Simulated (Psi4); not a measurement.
# BClF2 (chlorodifluoroborane) at PBE0/def2-QZVPP (density fitting, sweep point 12)

Aim: the vertical singlet–triplet gap of BClF2 (chlorodifluoroborane) at PBE0/def2-QZVPP (density fitting, sweep point 12), from 2 runs. 

Program for the calculation: Psi4 1.11.

## (1) The molecule

BClF2: 4 atoms, total charge 0, spin state singlet. As SMILES, `FB(F)Cl`. The shape is that of a PBE0-D4/def2-TZVP optimisation.

Bond lengths: F1–B2 1.310 Å, B2–F3 1.310 Å, B2–Cl4 1.740 Å. Angles: F1–B2–F3 119.0°, F1–B2–Cl4 120.5°, F3–B2–Cl4 120.5°.

## (2) A single-point energy at PBE0/def2-QZVPP (density fitting, sweep point 12)

Input file bclf2.py:

```python
import psi4

psi4.set_memory('1600 MB')
psi4.set_num_threads(1)
psi4.set_output_file('run.log', False)

molecule = psi4.geometry("""
F     -0.32824543    -2.37028348    -1.03235738
B     -0.12680062    -0.07804569    -0.11716302
F     -1.91164695     1.56866166    -0.60036599
Cl     2.47157280     0.76590600     1.71152495
units bohr
symmetry c1
""")

psi4.set_options({
    'basis': 'def2-QZVPP',
    'puream': True,
    'scf_type': 'df',
    'dft_radial_points': 99,
    'dft_spherical_points': 590,
})

e_tot, wfn = psi4.energy("PBE0", molecule=molecule, return_wfn=True)
print(f'total energy {e_tot:.8f} hartree = {e_tot * 27.211386:.5f} eV')
```

On the command line:

```bash
$ python bclf2.py
```

run.log:

```text
cheurer,

    h
    h
    h

    -----------------------------------------------------------------------

    Memory:     1.5 GiB
    Threads:    1
                ecpint, einsums, f̶o̶r̶t̶e̶, gauxc, gcp, g̶d̶m̶a̶, geometric, g̶p̶u̶_̶d̶f̶c̶c̶,
                i̶n̶t̶e̶g̶r̶a̶t̶o̶r̶x̶x̶, i̶p̶i̶, libefp, m̶d̶i̶, m̶p̶2̶d̶, m̶r̶c̶c̶, ooo,
                o̶p̶e̶n̶f̶e̶r̶m̶i̶o̶n̶p̶s̶i̶4̶, pcmsolver, p̶s̶i̶4̶f̶o̶c̶k̶c̶i̶, p̶s̶i̶x̶a̶s̶,
                p̶y̶e̶i̶n̶s̶u̶m̶s̶, r̶e̶s̶p̶, s̶i̶m̶i̶n̶t̶, s̶n̶s̶m̶p̶2̶,
                v̶2̶r̶d̶m̶_̶c̶a̶s̶s̶c̶f̶

   => Loading Basis Set <=

    Name: DEF2-QZVPP
    Role: ORBITAL
    Keyword: BASIS

[... 156 lines left out ...]
                           Total Energy        Delta E     RMS |[F,P]|
[... 3 lines left out ...]
   @DF-RKS iter   2:  -684.53032949179385    4.56470e-02   2.90341e-03 ADIIS/DIIS
[... 2 lines left out ...]
   @DF-RKS iter   5:  -684.66303692377915   -3.25163e-05   1.31842e-05 DIIS
[... 2 lines left out ...]
  Energy and wave function converged.
[... 37 lines left out ...]
    Nuclear Repulsion Energy =            142.1363007070000606
[... 2 lines left out ...]
    DFT Exchange-Correlation Energy =     -40.0510011305801754
[... 2 lines left out ...]
    Total Energy =                       -684.6630407128312754
[... 1 line left out ...]
Computation Completed

Properties will be evaluated at   0.000000,   0.000000,   0.000000 [a0]

Properties computed using the SCF density matrix

 Multipole Moments:

 ------------------------------------------------------------------------------------
     Multipole            Electronic (a.u.)      Nuclear  (a.u.)        Total (a.u.)
 ------------------------------------------------------------------------------------

 L = 1.  Multiply by 2.5417464519 to convert [e a0] to [Debye]
 Dipole X            :         -0.9063913            0.9901965            0.0838052
 Dipole Y            :         -0.2941027            0.3216348            0.0275321
 Dipole Z            :         -0.6377293            0.6969061            0.0591768
 Magnitude           :                                                    0.1062225

 ------------------------------------------------------------------------------------

	total time  =         17 seconds =       0.28 minutes
```

Standard output:

```text
total energy -684.66304071 hartree = -18630.63028 eV
```

It took 18 s on 1 thread of Intel Xeon Platinum 8488C (Sapphire Rapids), shared host; peak memory 0.98 GiB.

## (3) The triplet, same level

Input file run.py:

```python
import psi4

psi4.set_memory(1600000000)
psi4.set_num_threads(1)
psi4.core.set_output_file('bclf2.out', False)

geom = psi4.geometry("""
0 3
F     -0.32824543    -2.37028348    -1.03235738
B     -0.12680062    -0.07804569    -0.11716302
F     -1.91164695     1.56866166    -0.60036599
Cl     2.47157280     0.76590600     1.71152495
units au
symmetry c1
""")

psi4.set_options({
    'basis': 'def2-QZVPP',
    'reference': 'uks',
    'puream': True,
    'scf_type': 'df',
    'dft_radial_points': 99,
    'dft_spherical_points': 590,
    'maxiter': 150,
})

E = psi4.energy("pbe0")
print(f'pbe0 energy: {E:.10f} Eh')
```

On the command line:

```bash
$ python run.py
```

bclf2.out:

```text
=> Loading Basis Set <=

    Name: DEF2-QZVPP
    Role: ORBITAL
    Keyword: BASIS

         ---------------------------------------------------------
                                   SCF
                              UKS Reference
                        1 Threads,   1525 MiB Core
         ---------------------------------------------------------

  ==> Geometry <==

    Molecular point group: c1
    Full point group: C1

    Geometry (in Bohr), charge = 0, multiplicity = 3:

[... 146 lines left out ...]
   @DF-UKS iter   1:  -684.20084270648385    8.81502e-03   2.76343e-03 ADIIS/DIIS
[... 3 lines left out ...]
   @DF-UKS iter   5:  -684.37549805640333   -1.08188e-03   9.84722e-05 DIIS
[... 3 lines left out ...]
   @DF-UKS iter   9:  -684.37578557173401   -2.79553e-07   1.51828e-06 DIIS
[... 11 lines left out ...]
   @S^2 Expected:                2.000000000E+00
[... 44 lines left out ...]
    Final Occupation by Irrep:
[... 12 lines left out ...]
    Two-Electron Energy =                 442.6041187632199581
[... 3 lines left out ...]
    Total Energy =                       -684.3757856164424993
[... 1 line left out ...]
  UHF NO Occupations:
  HONO-2 :   19  A 1.9985523
  HONO-1 :   20  A 1.0000000
  HONO-0 :   21  A 1.0000000
  LUNO+0 :   22  A 0.0014477
  LUNO+1 :   23  A 0.0006784
  LUNO+2 :   24  A 0.0004591
  LUNO+3 :   25  A 0.0004337

Computation Completed

Properties will be evaluated at   0.000000,   0.000000,   0.000000 [a0]

Properties computed using the SCF density matrix

 Multipole Moments:

 ------------------------------------------------------------------------------------
     Multipole            Electronic (a.u.)      Nuclear  (a.u.)        Total (a.u.)
 ------------------------------------------------------------------------------------

 L = 1.  Multiply by 2.5417464519 to convert [e a0] to [Debye]
 Dipole X            :          0.0757189            0.9901965            1.0659154
 Dipole Y            :          0.0248446            0.3216348            0.3464794
 Dipole Z            :          0.0530217            0.6969061            0.7499278
 Magnitude           :                                                    1.3485605

 ------------------------------------------------------------------------------------

	total time  =         38 seconds =       0.63 minutes
```

The script printed:

```text
pbe0 energy: -684.3757856164 Eh
```

Run time: 40 s. Hardware: 1 thread of Intel Xeon Platinum 8488C (Sapphire Rapids), shared host; peak memory 0.98 GiB.

## (4) Outcome

Level: PBE0/def2-QZVPP (density fitting, sweep point 12).

```
                                        quantity          value
                           singlet: total energy  -684.66304 Eh
                          singlet: dipole moment         0.27 D
                            singlet: HOMO energy       -9.94 eV
                            singlet: LUMO energy       -0.27 eV
                          singlet: HOMO–LUMO gap        9.67 eV
                           triplet: total energy  -684.37579 Eh
                          triplet: dipole moment         3.43 D
     triplet: HOMO energy (highest over α and β)       -2.46 eV
                                   triplet: ⟨S²⟩          2.007
vertical energy of the triplet above the singlet       7.817 eV
```

At this shape the triplet lies 7.82 eV (754 kJ/mol) above the singlet.
